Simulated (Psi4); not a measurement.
**SVWN5/def2-SVPD run of CH4BFO (SMILES OCBF)**

Aim: the energy change on altering one bond length of CH4BFO at SVWN5/def2-SVPD, from 2 runs. 

The calculation is run with Psi4 1.11.

11 further runs of the same task are left out: 11 that didn't finish.

## Step 1: The molecule

CH4BFO has 8 atoms, charge 0, and is taken as a singlet. SMILES: `OCBF`. Geometry: relaxed at PBE0-D4/def2-TZVP. This is one conformer, not always the lowest.

Bond lengths: O1–C2 1.408 Å, C2–B3 1.560 Å, B3–F4 1.317 Å, O1–H5 0.959 Å, C2–H6 1.105 Å, C2–H7 1.105 Å, B3–H8 1.201 Å. Angles: O1–C2–B3 113.4°, C2–B3–F4 121.5°, O1–C2–H6 112.5°, O1–C2–H7 112.5°, B3–C2–H6 106.7°, B3–C2–H7 106.6°, C2–O1–H5 108.9°, C2–B3–H8 120.7°, F4–B3–H8 117.8°, H6–C2–H7 104.5°.

## Step 2: Energy and gradient at SVWN5/def2-SVPD

Input file calc.in:

```
memory 1.6 GB

molecule {
  O     -2.34420526     1.44110514    -0.31993063
  C      0.22279871     0.80313360    -0.02570028
  B      0.69655305    -2.10137545     0.14361919
  F     -1.17711040    -3.73542163     0.01360603
  H     -2.49273773     3.24560462    -0.41063749
  H      1.06410478     1.64784118     1.68884824
  H      1.40633418     1.51140295    -1.59379501
  H      2.79868439    -2.92038275     0.39835427
  units au
  symmetry c1
}

set basis def2-SVPD
set puream true
set e_convergence 1e-09
set d_convergence 1e-08
set scf_type pk
set dft_radial_points 99
set dft_spherical_points 590

result, w = gradient("scf", dft_functional={"name": "SVWN5", "x_functionals": {"LDA_X": {}}, "c_functionals": {"LDA_C_VWN": {}}}, return_wfn=True)
oeprop(w, "MULLIKEN_CHARGES", "QUADRUPOLE", "LOWDIN_CHARGES", title="SCF")
print_variables()
```

Launch:

```
$ psi4 calc.in calc.out -n 1
```

calc.out:

```text
[...]
  Running in c1 symmetry.
[...]
  Nuclear repulsion =  111.226616753696007
[...]
  Multiplicity = 1
[...]
  Nalpha       = 16
  Nbeta        = 16
[...]
    Number of basis functions: 118
[...]
   @RKS iter   1:  -238.13841801732067   -1.15036e-01   7.08097e-03 DIIS/ADIIS
[...]
   @RKS iter  12:  -238.47012589351110   -2.10321e-12   1.87363e-09 DIIS
[...]
    Orbital Energies [Eh]
    ---------------------
    Doubly Occupied:
       1A    -24.115609     2A    -18.627096     3A     -9.830342
       4A     -6.482724     5A     -1.093830     6A     -0.934879
       7A     -0.629789     8A     -0.497815     9A     -0.489473
      10A     -0.428300    11A     -0.419256    12A     -0.401389
      13A     -0.399090    14A     -0.319603    15A     -0.272467
      16A     -0.248975
[...]
  @RKS Final Energy:  -238.47012589351110
   => Energetics <=
    Nuclear Repulsion Energy =            111.2266167536960069
    One-Electron Energy =                -549.8236113742945008
    Two-Electron Energy =                 228.2263541206311004
    DFT Exchange-Correlation Energy =     -28.0994853935437234
    Empirical Dispersion Energy =           0.0000000000000000
    VV10 Nonlocal Energy =                  0.0000000000000000
    Total Energy =                       -238.4701258935110957
[...]
  -Total Gradient:
     Atom            X                  Y                   Z
    ------   -----------------  -----------------  -----------------
       1       -0.008031996963     0.012468812546    -0.001354236379
       2        0.017959283515     0.012837025234     0.001352459959
       3        0.003899980160    -0.008487403601     0.000754301384
       4        0.002196535248    -0.000755840598     0.000259222169
       5        0.003357086305    -0.012815399325     0.000883296153
       6       -0.004922058243    -0.003669728482    -0.008675626467
       7       -0.006634377903    -0.002987363247     0.007737948723
       8       -0.007804603490     0.003432591685    -0.000955918273
[...]
 Multipole Moments:
 ------------------------------------------------------------------------------------
     Multipole            Electronic (a.u.)      Nuclear  (a.u.)        Total (a.u.)
 ------------------------------------------------------------------------------------
 L = 1.  Multiply by 2.5417464519 to convert [e a0] to [Debye]
 Dipole X            :         -1.7368446            2.3478028            0.6109583
 Dipole Y            :         -4.6863740            5.5750187            0.8886447
 Dipole Z            :          0.0104938            0.0164828            0.0269766
 Magnitude           :                                                    1.0787433
 L = 2.  Multiply by 1.3450342976 to convert [e a0^2] to [Debye ang]
 Quadrupole XX       :        -80.8604061           61.6996749          -19.1607312
 Quadrupole XY       :         21.8875922          -22.1868527           -0.2992605
[...]
  Mulliken Charges: (a.u.)
   Center  Symbol    Alpha    Beta     Spin     Total
       1     O     4.15382  4.15382  0.00000 -0.30763
       2     C     2.82584  2.82584  0.00000  0.34833
       3     B     2.54951  2.54951  0.00000 -0.09902
       4     F     4.66575  4.66575  0.00000 -0.33150
       5     H     0.41890  0.41890  0.00000  0.16219
       6     H     0.52846  0.52846  0.00000 -0.05692
       7     H     0.52841  0.52841  0.00000 -0.05681
       8     H     0.32932  0.32932  0.00000  0.34136
   Total alpha = 16.00000, Total beta = 16.00000, Total charge =  0.00000
[...]
```

It took 18 s on 1 thread of Intel Xeon 6975P-C (Granite Rapids), shared host; peak memory 0.69 GiB.

## Step 3: The distorted shape: the energy at SVWN5/def2-SVPD

Input file input.inp:

```
memory 1600 mb

molecule m {
  0 1
  O
  C 1 1.408356
  B 2 1.559887 1 113.4258
  F 3 1.317388 2 121.51923 1 0.05136
  H 1 1.2471 2 108.8543 3 -179.97584
  H 2 1.105082 1 112.48129 5 58.86626
  H 2 1.105122 6 104.5357 1 122.32609
  H 3 1.201433 4 117.77066 2 -179.99398
  symmetry c1
  no_reorient
  no_com
}

set {
  basis                def2-SVPD
  puream               true
  e_convergence        1e-09
  d_convergence        1e-08
  scf_type             pk
  dft_radial_points    99
  dft_spherical_points 590
}

E, wfn = energy('scf', dft_functional={"name": "SVWN5", "x_functionals": {"LDA_X": {}}, "c_functionals": {"LDA_C_VWN": {}}}, return_wfn=True)
oeprop(wfn, 'QUADRUPOLE', 'DIPOLE', 'LOWDIN_CHARGES')
```

Launch:

```
$ psi4 -i input.inp -o input.out -n 1
```

input.out:

```text
[...]
  Running in c1 symmetry.
[...]
  Nuclear repulsion =  109.863256704248329
[...]
  Multiplicity = 1
[...]
  Nalpha       = 16
  Nbeta        = 16
[...]
    Number of basis functions: 118
[...]
   @RKS iter   1:  -238.06619133802945   -1.50752e-01   7.22455e-03 ADIIS/DIIS
[...]
   @RKS iter  12:  -238.43242623866843   -2.46985e-11   5.15407e-09 DIIS
[...]
    Orbital Energies [Eh]
    ---------------------
    Doubly Occupied:
       1A    -24.115437     2A    -18.640923     3A     -9.827861
       4A     -6.483539     5A     -1.093826     6A     -0.900036
       7A     -0.610687     8A     -0.497522     9A     -0.461902
      10A     -0.426735    11A     -0.413395    12A     -0.399691
      13A     -0.396750    14A     -0.315075    15A     -0.269445
      16A     -0.239753
[...]
  @RKS Final Energy:  -238.43242623866843
   => Energetics <=
    Nuclear Repulsion Energy =            109.8632567042483288
    One-Electron Energy =                -547.2877966913976024
    Two-Electron Energy =                 226.9886676421909044
    DFT Exchange-Correlation Energy =     -27.9965538937100433
    Empirical Dispersion Energy =           0.0000000000000000
    VV10 Nonlocal Energy =                  0.0000000000000000
    Total Energy =                       -238.4324262386684268
[...]
 Multipole Moments:
 ------------------------------------------------------------------------------------
     Multipole            Electronic (a.u.)      Nuclear  (a.u.)        Total (a.u.)
 ------------------------------------------------------------------------------------
 L = 1.  Multiply by 2.5417464519 to convert [e a0] to [Debye]
 Dipole X            :          0.0015810           -0.0014433            0.0001377
 Dipole Y            :         -5.1603060            6.2244106            1.0641047
 Dipole Z            :         -0.4788129            0.8455722            0.3667593
 Magnitude           :                                                    1.1255360
 L = 2.  Multiply by 1.3450342976 to convert [e a0^2] to [Debye ang]
 Quadrupole XX       :        -23.0501812            5.4557698          -17.5944114
 Quadrupole XY       :          0.0482280           -0.0459936            0.0022344
[...]
```

It took 14 s on 1 thread of Intel Xeon 6975P-C (Granite Rapids), shared host; peak memory 0.69 GiB.

## Step 4: Summary of results

At SVWN5/def2-SVPD:

| quantity | value |
| --- | --- |
| first shape: total energy | -238.47013 Eh |
| first shape: dipole moment | 2.74 D |
| first shape: HOMO energy | -6.77 eV |
| first shape: LUMO energy | -1.90 eV |
| first shape: HOMO–LUMO gap | 4.87 eV |
| first shape: largest force on an atom | 1.137 eV/Å |
| distorted shape: total energy | -238.43243 Eh |
| distorted shape: dipole moment | 2.86 D |
| distorted shape: HOMO energy | -6.52 eV |
| distorted shape: LUMO energy | -1.99 eV |
| distorted shape: HOMO–LUMO gap | 4.53 eV |
| energy change with the O1–H5 bond stretched from 0.959 to 1.247 Å | 1.026 eV |

**Reading.** With the O1–H5 bond stretched from 0.959 to 1.247 Å the energy rises by 1.03 eV (24 kcal/mol). The first shape isn't relaxed at this level, so the change isn't measured from a minimum. The largest force (first shape) is 1.14 eV/Å: the shape isn't a stationary point for this species at this level.
